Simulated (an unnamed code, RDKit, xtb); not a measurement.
# C5H8ClNO: ranking a sample of isomers

A sample of isomers of C5H8ClNO is drawn. Aim: find which of them has the lowest free energy at 298.15 K, then its properties. The sample is small against all isomers, and the most stable one of this formula need not be in it.

Plan: many cheap relaxations first (GFN2-xTB), then density-functional screening, relaxation at PBE0-D3(BJ)/def2-SVP, vibrations (at GFN2-xTB) and a final energy. The numbers are computed, not measured.

**1. Candidates**

Isomers were taken from a list of plausible structures; this is a sample, not all of them. That gives 14 candidates.

```tsv
label	SMILES	spin
c011	CC(=O)N/C=C\CCl	singlet
c047	C=C(Cl)C(=O)N(C)C	singlet
c185	NC(=O)CC/C=C/Cl	singlet
c364	CCNC(=O)/C=C\Cl	singlet
c399	C/C(Cl)=C(/C)C(N)=O	singlet
c417	CO/C(=C\Cl)C(C)=N	singlet
c690	N#CCCOCCCl	singlet
c710	C=C(Cl)NC(=O)CC	singlet
c744	CO[C@](C)(C#N)CCl	singlet
c823	C=C(CN)O/C=C/Cl	singlet
c834	C=C(CCl)C(=O)NC	singlet
c837	CO[C@H](CCl)CC#N	singlet
c854	C=C(CCCl)NC=O	singlet
c918	NC(=O)CC/C=C\Cl	singlet
```

Candidates are built by distance geometry, with a force field where one applies, in up to four conformers (letters a to d).

**2. First filter: tight binding**

All 43 starts are relaxed the same way. One of them, c185c (taken from a list of plausible isomers, embedded by distance geometry and MMFF94), in full:

start.xyz reads:

```xyz
16
c185c
C     -0.724727    -0.991751     0.104817
C      0.143928     0.134519     0.667490
C      0.990173     0.824413    -0.394053
C      2.225879    -0.007011    -0.768437
C      2.308911    -0.647749    -1.923295
Cl     3.723084    -1.561099    -2.330294
N     -1.342733    -1.798114     1.049419
O     -0.923345    -1.168242    -1.052159
H     -0.992304    -1.797975     2.023748
H     -1.826628    -2.591513     0.720400
H     -0.541617     0.864072     1.075039
H      0.790525    -0.264846     1.495847
H      1.339209     1.747916    -0.010248
H      0.399364     1.013231    -1.302146
H      3.016118    -0.072145    -0.026815
H      1.605921    -0.660693    -2.740385
```

Command:

```
$ xtb start.xyz --gfn 2 --opt
```

Output, shortened:

```text
* xtb version 6.7.1
[...]
          :  # basis functions                  46          :
[...]
          :  # electrons                        46          :
[...]
          :  Hamiltonian                  GFN2-xTB          :
[...]
          :  net charge                          0          :
          :  unpaired electrons                  0          :
[...]
   *** convergence criteria satisfied after 13 iterations ***
[...]
   *** GEOMETRY OPTIMIZATION CONVERGED AFTER 22 ITERATIONS ***
[...]
   *** convergence criteria satisfied after 3 iterations ***
[...]
         ::                     SUMMARY                     ::
         :::::::::::::::::::::::::::::::::::::::::::::::::::::
         :: total energy             -26.304138715943 Eh    ::
         :: gradient norm              0.000233645291 Eh/a0 ::
         :: HOMO-LUMO gap              4.687926843636 eV    ::
         ::.................................................::
         :: SCC energy               -26.608668777345 Eh    ::
         :: -> isotropic ES            0.044872568602 Eh    ::
         :: -> anisotropic ES          0.002259413083 Eh    ::
         :: -> anisotropic XC          0.009522967135 Eh    ::
         :: -> dispersion             -0.011376142532 Eh    ::
         :: repulsion energy           0.304530061403 Eh    ::
         :: add. restraining           0.000000000000 Eh    ::
         :: total charge              -0.000000000000 e     ::
         :::::::::::::::::::::::::::::::::::::::::::::::::::::
[...]
        23        2.0000           -0.3908219             -10.6348 (HOMO)
        24                         -0.2185438              -5.9469 (LUMO)
[...]
     #   Z          covCN         q      C6AA      α(0)
     1   6          2.744     0.286    22.146     7.705
     2   6          3.808    -0.088    22.180     6.704
     3   6          3.810    -0.057    21.588     6.614
     4   6          2.935    -0.044    29.083     8.844
     5   6          2.803     0.044    27.009     8.514
     6  17          0.938    -0.176   104.670    15.652
     7   7          2.639    -0.273    27.052     7.725
     8   8          0.859    -0.424    22.167     6.312
     9   1          0.861     0.179     1.222     1.732
    10   1          0.860     0.195     1.134     1.668
    11   1          0.924     0.061     2.184     2.311
    12   1          0.924     0.046     2.365     2.405
    13   1          0.924     0.050     2.317     2.381
    14   1          0.925     0.068     2.108     2.271
[...]
     #   Z sym  total        # sym  WBO       # sym  WBO       # sym  WBO
 ---------------------------------------------------------------------------
     1   6      3.947 --     8      1.713     7      1.245     2      0.963
     2   6      3.997 --     3      0.987    12      0.971     1      0.963
                            11      0.954
     3   6      3.994 --     4      1.019     2      0.987    14      0.970
                            13      0.967
     4   6      3.988 --     5      1.903     3      1.019    15      0.963
     5   6      3.910 --     4      1.903     6      0.988    16      0.961
     6  17      1.115 --     5      0.988
     7   7      3.365 --     1      1.245     9      0.949    10      0.941
                             8      0.198
     8   8      2.018 --     1      1.713     7      0.198
     9   1      0.968 --     7      0.949
    10   1      0.962 --     7      0.941
[...]
molecular dipole:
                 x           y           z       tot (Debye)
 q only:       -0.517       0.362       1.592
   full:       -0.484       0.228       1.874       4.953
molecular quadrupole (traceless):
[...]
          | TOTAL ENERGY              -26.304138715943 Eh   |
          | GRADIENT NORM               0.000233645291 Eh/α |
          | HOMO-LUMO GAP               4.687926843636 eV   |
           -------------------------------------------------
[...]
```

**3. The minima found**

43 of the 43 relaxations converged; 1 ended on a minimum already found. 42 distinct structures remain, the lowest 22 here:

```tsv
label	start	SMILES after	spin	energy (kcal/mol)
c399b	drawn	C/C(Cl)=C(/C)C(N)=O	singlet	0.0
c710a	drawn	C=C(Cl)NC(=O)CC	singlet	0.5
c011b	drawn	CC(=O)N/C=C\CCl	singlet	0.8
c399a	drawn	C/C(Cl)=C(/C)C(N)=O	singlet	1.3
c710b	drawn	C=C(Cl)NC(=O)CC	singlet	4.2
c047a	drawn	C=C(Cl)C(=O)N(C)C	singlet	5.5
c364a	drawn	CCNC(=O)/C=C\Cl	singlet	6.5
c364b	drawn	CCNC(=O)/C=C\Cl	singlet	7.5
c364c	drawn	CCNC(=O)/C=C\Cl	singlet	7.5
c854a	drawn	C=C(CCCl)NC=O	singlet	7.9
c185c	drawn	NC(=O)CC/C=C/Cl	singlet	8.0
c185a	drawn	NC(=O)CC/C=C/Cl	singlet	8.3
c918b	drawn	NC(=O)CC/C=C\Cl	singlet	8.3
c185d	drawn	NC(=O)CC/C=C/Cl	singlet	8.4
c918a	drawn	NC(=O)CC/C=C\Cl	singlet	8.6
c185b	drawn	NC(=O)CC/C=C/Cl	singlet	8.9
c834c	drawn	C=C(CCl)C(=O)NC	singlet	9.2
c854b	drawn	C=C(CCCl)NC=O	singlet	9.2
c918d	drawn	NC(=O)CC/C=C\Cl	singlet	9.4
c854c	drawn	C=C(CCCl)NC=O	singlet	9.6
c834a	drawn	C=C(CCl)C(=O)NC	singlet	9.7
c834b	drawn	C=C(CCl)C(=O)NC	singlet	10.1
```

**4. Second filter: single points**

A choice of the minima (the low ones first, few conformers of a pattern, up to a cap) and the lowest that fell apart get a single point at r2SCAN-D4/def2-SVP on the tight-binding geometry, and one at HF/STO-3G for comparison. The lowest singlets are also tried as triplets at the same geometry (label ending in t). Within 30 kcal/mol but not screened, among others: c364c, c185d, c185b, c918d, c854c, c834b, c918c, c854d, c837b, c837a and 10 more. The first, c399b:

input.yaml reads:

```yaml
crystal:
  periodic: [false, false, false]
  atoms:
    - {symbol: C, position_ang: [-2.233477, -1.157885, 1.618451]}
    - {symbol: C, position_ang: [-0.925853, -0.452330, 1.642596]}
    - {symbol: C, position_ang: [-0.372421, 0.297867, 0.683587]}
    - {symbol: C, position_ang: [0.967897, 0.960142, 0.849701]}
    - {symbol: C, position_ang: [-1.071217, 0.504907, -0.620892]}
    - {symbol: Cl, position_ang: [-0.053670, -0.720528, 3.125364]}
    - {symbol: "N", position_ang: [-0.238273, 0.724614, -1.668414]}
    - {symbol: O, position_ang: [-2.276371, 0.502619, -0.772121]}
    - {symbol: H, position_ang: [-2.758546, -0.942588, 0.693164]}
    - {symbol: H, position_ang: [-2.845087, -0.824829, 2.455891]}
    - {symbol: H, position_ang: [-2.081542, -2.232007, 1.722063]}
    - {symbol: H, position_ang: [1.772665, 0.305081, 0.512312]}
    - {symbol: H, position_ang: [1.145866, 1.182720, 1.898811]}
    - {symbol: H, position_ang: [1.008602, 1.891036, 0.288832]}
    - {symbol: H, position_ang: [-0.654532, 0.836830, -2.577892]}
    - {symbol: H, position_ang: [0.756313, 0.612458, -1.602895]}
basis:
  gaussian:
    orbitals: def2-SVP
scf:
  lower_state_search: off
hamiltonian:
  xc: r2scan
  dispersion: d4
```

Command:

```
$ dft run input.yaml --threads 4 --pin off --max-ram 7830MiB --events-out events.jsonl --progress --plain --runs-dir runs
```

Output, shortened:

```text
Warning: RAYON_NUM_THREADS=4 ignored (pool sized by the plan → 4); use --threads N
Functional definition: r2SCAN
  name "r2SCAN"
[...]
1764 factors; their error is unknown
[...]
mean field -21359.14351862 eV, -784.9340465616 hartree, gradient 4.0e-6 eV, S^2 0.000000; 0 other end points of the search recorded, 0 dependent functions left out
reference -21359.14352890 eV, -784.9340469396 hartree; 35, 35 occupied and 121, 121 virtual orbitals, 1764 factors
Total energy: -21359.25804351 eV, -784.9382552740 hartree
Checks for a lower state left out: stability, starts, cluster_reference, orbital_swaps, neighbouring_geometries, increment
```

Wall time 2.3 s (4 threads of Arm Neoverse V1, shared host); peak memory 0.22 GiB.

Relative energies in kcal/mol, each column from its lowest structure that stays in one piece:

```tsv
label	SMILES	spin	GFN2-xTB	HF/STO-3G	r2SCAN-D4/def2-SVP
c399b	C/C(Cl)=C(/C)C(N)=O	singlet	0.0	4.1	0.0
c399a	C/C(Cl)=C(/C)C(N)=O	singlet	1.3	4.6	1.0
c011b	CC(=O)N/C=C\CCl	singlet	0.8	0.0	4.1
c918b	NC(=O)CC/C=C\Cl	singlet	8.3	8.4	5.7
c918a	NC(=O)CC/C=C\Cl	singlet	8.6	9.0	6.8
c710a	C=C(Cl)NC(=O)CC	singlet	0.5	2.9	6.9
c185c	NC(=O)CC/C=C/Cl	singlet	8.0	9.5	6.9
c185a	NC(=O)CC/C=C/Cl	singlet	8.3	8.5	7.8
c834c	C=C(CCl)C(=O)NC	singlet	9.2	8.6	10.1
c364a	CCNC(=O)/C=C\Cl	singlet	6.5	10.5	10.2
c834a	C=C(CCl)C(=O)NC	singlet	9.7	9.8	11.1
c854a	C=C(CCCl)NC=O	singlet	7.9	9.4	11.1
c854b	C=C(CCCl)NC=O	singlet	9.2	9.4	12.0
c364b	CCNC(=O)/C=C\Cl	singlet	7.5	11.0	12.2
c710b	C=C(Cl)NC(=O)CC	singlet	4.2	8.2	12.8
c047a	C=C(Cl)C(=O)N(C)C	singlet	5.5	15.3	19.7
c399bt	C/C(Cl)=C(/C)C(N)=O	triplet	–	–	80.8
c011bt	CC(=O)N/C=C\CCl	triplet	–	–	84.3
```

Measured from c399b, GFN2-xTB misplaces c047a by 14 kcal/mol against r2SCAN-D4/def2-SVP, so minima dropped on its energies alone could hide the lowest isomer.

**5. Refinement at PBE0-D3(BJ)/def2-SVP**

6 candidates are relaxed at PBE0-D3(BJ)/def2-SVP (chosen among the lowest in one piece, one conformer a pattern). The first, c399b:

input.yaml reads:

```yaml
crystal:
  periodic: [false, false, false]
  atoms:
    - symbol: C
      position_ang: [-2.233477, -1.157885, 1.618451]
    - symbol: C
      position_ang: [-0.925853, -0.452330, 1.642596]
    - symbol: C
      position_ang: [-0.372421, 0.297867, 0.683587]
    - symbol: C
      position_ang: [0.967897, 0.960142, 0.849701]
    - symbol: C
      position_ang: [-1.071217, 0.504907, -0.620892]
    - symbol: Cl
      position_ang: [-0.053670, -0.720528, 3.125364]
    - symbol: N
      position_ang: [-0.238273, 0.724614, -1.668414]
    - symbol: O
      position_ang: [-2.276371, 0.502619, -0.772121]
    - symbol: H
      position_ang: [-2.758546, -0.942588, 0.693164]
    - symbol: H
      position_ang: [-2.845087, -0.824829, 2.455891]
    - symbol: H
      position_ang: [-2.081542, -2.232007, 1.722063]
    - symbol: H
      position_ang: [1.772665, 0.305081, 0.512312]
    - symbol: H
      position_ang: [1.145866, 1.182720, 1.898811]
    - symbol: H
      position_ang: [1.008602, 1.891036, 0.288832]
    - symbol: H
      position_ang: [-0.654532, 0.836830, -2.577892]
    - symbol: H
      position_ang: [0.756313, 0.612458, -1.602895]
basis:
  gaussian: {orbitals: def2-SVP}
hamiltonian: {xc: {name: PBE0}, dispersion: d3bj}
scf: {lower_state_search: off}
relax: {f_tol: 0.006}
```

Command:

```
$ dft run input.yaml --threads 4 --pin off --max-ram 7830MiB --events-out events.jsonl --progress --plain --runs-dir runs
```

Output:

```text
Warning: RAYON_NUM_THREADS=4 ignored (pool sized by the plan → 4); use --threads N
The last accepted step is kept in runs//last_step.txt (removed where the run ends without a failure and the disk answers)
Functional definition: PBE0
  name "PBE0"
  parameter a = 0.25
  parameter kappa = 0.804
  parameter beta = 0.06672455060314922
  exchange = (1 - a)*pbe_x(kappa = kappa, mu = beta*pi^2/3) + a*exact_x
  correlation = pbe_c(beta = beta)
these checks for a lower state are left out or cut short: stability, starts, cluster_reference, orbital_swaps, neighbouring_geometries, increment
1751 factors; integrals over basis functions are off by at most 4.0e-4 eV
mean field evaluation 1: about -21340.1715 eV, gradient 6.9e1 eV
mean field evaluation 2: about -21335.2346 eV, gradient 8.4e1 eV
mean field evaluation 4: about -21350.6165 eV, gradient 5.1e0 eV
mean field evaluation 8: about -21350.7317 eV, gradient 5.8e-1 eV
mean field evaluation 16: about -21350.7325 eV, gradient 8.0e-5 eV
mean field -21350.73249430 eV, -784.6249471191 hartree, gradient 5.9e-6 eV, S^2 0.000000; 0 other end points of the search recorded, 0 dependent functions left out
the calculation of the forces begins
reference -21350.73252250 eV, -784.6249481555 hartree; 35, 35 occupied and 121, 121 virtual orbitals, 1751 factors
relax step   1: F+E_penalty+E_count = -21351.11405585 eV  Δ(F+E_penalty+E_count) = +0.000e0 eV  max|allowed force component| = 4.983e-1 eV/Å  Δτ_max = 0.0000 Å  (17 SCF iters, accepted)
these checks for a lower state are left out or cut short: stability, starts, cluster_reference, orbital_swaps, neighbouring_geometries, increment
1751 factors; integrals over basis functions are off by at most 4.0e-4 eV
mean field -21350.76096975 eV, -784.6259935728 hartree, gradient 3.0e-6 eV, S^2 0.000000; 0 other end points of the search recorded, 0 dependent functions left out
the calculation of the forces begins
reference -21350.76099800 eV, -784.6259946111 hartree; 35, 35 occupied and 121, 121 virtual orbitals, 1751 factors
relax step   2: F+E_penalty+E_count = -21351.14087790 eV  Δ(F+E_penalty+E_count) = -2.682e-2 eV  max|allowed force component| = 2.485e-1 eV/Å  Δτ_max = 0.0335 Å  (22 SCF iters, accepted)
these checks for a lower state are left out or cut short: stability, starts, cluster_reference, orbital_swaps, neighbouring_geometries, increment
1751 factors; integrals over basis functions are off by at most 4.0e-4 eV
mean field evaluation 32: about -21350.7647 eV, gradient 2.4e-4 eV
mean field -21350.76468631 eV, -784.6261301539 hartree, gradient 1.2e-6 eV, S^2 0.000000; 0 other end points of the search recorded, 0 dependent functions left out
the calculation of the forces begins
reference -21350.76471462 eV, -784.6261311940 hartree; 35, 35 occupied and 121, 121 virtual orbitals, 1751 factors
relax step   3: F+E_penalty+E_count = -21351.14397507 eV  Δ(F+E_penalty+E_count) = -3.097e-3 eV  max|allowed force component| = 1.056e-1 eV/Å  Δτ_max = 0.0252 Å  (22 SCF iters, accepted)
[... from here on, the SCF cycles and remarks between the steps are left out ...]
relax step   4: F+E_penalty+E_count = -21351.14514167 eV  Δ(F+E_penalty+E_count) = -1.167e-3 eV  max|allowed force component| = 6.612e-2 eV/Å  Δτ_max = 0.0197 Å  (22 SCF iters, accepted)
relax step   5: F+E_penalty+E_count = -21351.14654855 eV  Δ(F+E_penalty+E_count) = -1.407e-3 eV  max|allowed force component| = 4.776e-2 eV/Å  Δτ_max = 0.0383 Å  (22 SCF iters, accepted)
relax step   6: F+E_penalty+E_count = -21351.14799853 eV  Δ(F+E_penalty+E_count) = -1.450e-3 eV  max|allowed force component| = 6.595e-2 eV/Å  Δτ_max = 0.0394 Å  (22 SCF iters, accepted)
relax step   7: F+E_penalty+E_count = -21351.14909989 eV  Δ(F+E_penalty+E_count) = -1.101e-3 eV  max|allowed force component| = 1.193e-1 eV/Å  Δτ_max = 0.0691 Å  (21 SCF iters, accepted)
relax step   8: F+E_penalty+E_count = -21351.14963036 eV  Δ(F+E_penalty+E_count) = -5.305e-4 eV  max|allowed force component| = 7.969e-2 eV/Å  Δτ_max = 0.0059 Å  (15 SCF iters, accepted)
relax step   9: F+E_penalty+E_count = -21351.15019946 eV  Δ(F+E_penalty+E_count) = -5.691e-4 eV  max|allowed force component| = 2.712e-2 eV/Å  Δτ_max = 0.0275 Å  (22 SCF iters, accepted)
relax step  10: F+E_penalty+E_count = -21351.15034761 eV  Δ(F+E_penalty+E_count) = -1.482e-4 eV  max|allowed force component| = 4.747e-2 eV/Å  Δτ_max = 0.0272 Å  (22 SCF iters, accepted)
relax step  11: F+E_penalty+E_count = -21351.15035064 eV  Δ(F+E_penalty+E_count) = -3.023e-6 eV  max|allowed force component| = 3.990e-2 eV/Å  Δτ_max = 0.0329 Å  (22 SCF iters, accepted)
relax step  12: F+E_penalty+E_count = -21351.15052298 eV  Δ(F+E_penalty+E_count) = -1.723e-4 eV  max|allowed force component| = 2.753e-2 eV/Å  Δτ_max = 0.0077 Å  (16 SCF iters, accepted)
relax step  13: F+E_penalty+E_count = -21351.15057897 eV  Δ(F+E_penalty+E_count) = -5.599e-5 eV  max|allowed force component| = 9.854e-3 eV/Å  Δτ_max = 0.0043 Å  (14 SCF iters, accepted)
relax step  14: F+E_penalty+E_count = -21351.15060576 eV  Δ(F+E_penalty+E_count) = -2.679e-5 eV  max|allowed force component| = 5.866e-3 eV/Å  Δτ_max = 0.0054 Å  (15 SCF iters, accepted)
relax step  15: F+E_penalty+E_count = -21351.15062618 eV  Δ(F+E_penalty+E_count) = -2.042e-5 eV  max|allowed force component| = 8.482e-3 eV/Å  Δτ_max = 0.0106 Å  (15 SCF iters, accepted)
relax step  16: F+E_penalty+E_count = -21351.15063117 eV  Δ(F+E_penalty+E_count) = -4.991e-6 eV  max|allowed force component| = 6.382e-3 eV/Å  Δτ_max = 0.0030 Å  (14 SCF iters, accepted)
these checks for a lower state are left out or cut short: stability, starts, cluster_reference, orbital_swaps, neighbouring_geometries, increment
1751 factors; integrals over basis functions are off by at most 4.4e-4 eV
mean field -21350.77170862 eV, -784.6263882188 hartree, gradient 1.2e-6 eV, S^2 0.000000; 0 other end points of the search recorded, 0 dependent functions left out
the calculation of the forces begins
reference -21350.77173682 eV, -784.6263892553 hartree; 35, 35 occupied and 121, 121 virtual orbitals, 1751 factors
relax step  17: F+E_penalty+E_count = -21351.15063441 eV  Δ(F+E_penalty+E_count) = -3.238e-6 eV  max|allowed force component| = 3.711e-3 eV/Å  Δτ_max = 0.0044 Å  (15 SCF iters, accepted)
Total energy: -21351.15066262 eV, -784.6403145214 hartree
Atom 0 at    -2.268773    -1.141767     1.656145 Å, force    -0.000106    -0.000115    -0.001294 eV/Å
Atom 1 at    -0.953223    -0.446729     1.654665 Å, force     0.001698     0.000266     0.001502 eV/Å
Atom 2 at    -0.361921     0.263854     0.668919 Å, force    -0.000536    -0.000242    -0.000773 eV/Å
Atom 3 at     0.986583     0.906964     0.825530 Å, force    -0.000062    -0.000613     0.000053 eV/Å
Atom 4 at    -1.049155     0.419782    -0.662492 Å, force     0.000385     0.003711     0.002641 eV/Å
Atom 5 at    -0.122339    -0.642831     3.183323 Å, force    -0.000552     0.000286    -0.001002 eV/Å
Atom 6 at    -0.226636     0.818406    -1.672946 Å, force     0.000761    -0.000725    -0.000357 eV/Å
Atom 7 at    -2.235417     0.232623    -0.867440 Å, force    -0.000620    -0.001572    -0.001417 eV/Å
Atom 8 at    -2.757622    -1.040762     0.682306 Å, force     0.000153     0.000229    -0.000166 eV/Å
Atom 9 at    -2.915200    -0.697991     2.430133 Å, force     0.000100    -0.000021     0.000428 eV/Å
Atom 10 at    -2.128564    -2.200759     1.922476 Å, force    -0.000069    -0.000257     0.000323 eV/Å
Atom 11 at     1.770037     0.344800     0.286297 Å, force    -0.000309     0.000864     0.000788 eV/Å
Atom 12 at     1.288326     0.944567     1.878020 Å, force    -0.000257     0.000006    -0.001131 eV/Å
Atom 13 at     0.979686     1.935097     0.432368 Å, force     0.000242    -0.001360     0.000371 eV/Å
Atom 14 at    -0.639093     0.898400    -2.592531 Å, force    -0.000215    -0.000278     0.000385 eV/Å
Atom 15 at     0.773665     0.894455    -1.576215 Å, force    -0.000611    -0.000180    -0.000351 eV/Å
Dipole moment:     0.568729     0.107916    -0.261452 e Å
Checks for a lower state left out: stability, starts, cluster_reference, orbital_swaps, neighbouring_geometries, increment
```

Wall time 48 s (4 threads of Arm Neoverse V1, shared host); peak memory 0.44 GiB.

Energy change by step (eV): 0.0000, -0.0268, -0.0299, -0.0311, -0.0325, -0.0339, -0.0350, -0.0356, -0.0361, -0.0363, -0.0363, -0.0365, -0.0365, -0.0366, -0.0366, -0.0366, -0.0366.

After the run. Bond lengths: C1–C2 1.488 Å, C2–C3 1.351 Å, C3–C4 1.502 Å, C3–C5 1.506 Å, C2–Cl6 1.751 Å, C5–N7 1.363 Å, C5–O8 1.218 Å, C1–H9 1.094 Å, C1–H10 1.102 Å, C1–H11 1.101 Å, C4–H12 1.105 Å, C4–H13 1.096 Å, C4–H14 1.101 Å, N7–H15 1.011 Å, N7–H16 1.008 Å. Some angles: C1–C2–C3 129.3°, C1–C2–Cl6 111.5°, C3–C2–Cl6 119.2°, C2–C3–C4 122.8°, C2–C3–C5 120.0°, C4–C3–C5 117.2°, C3–C5–N7 114.2°, C3–C5–O8 125.2°, N7–C5–O8 120.5°, C2–C1–H9 110.5°.

(Continued in part 2 of 2.)
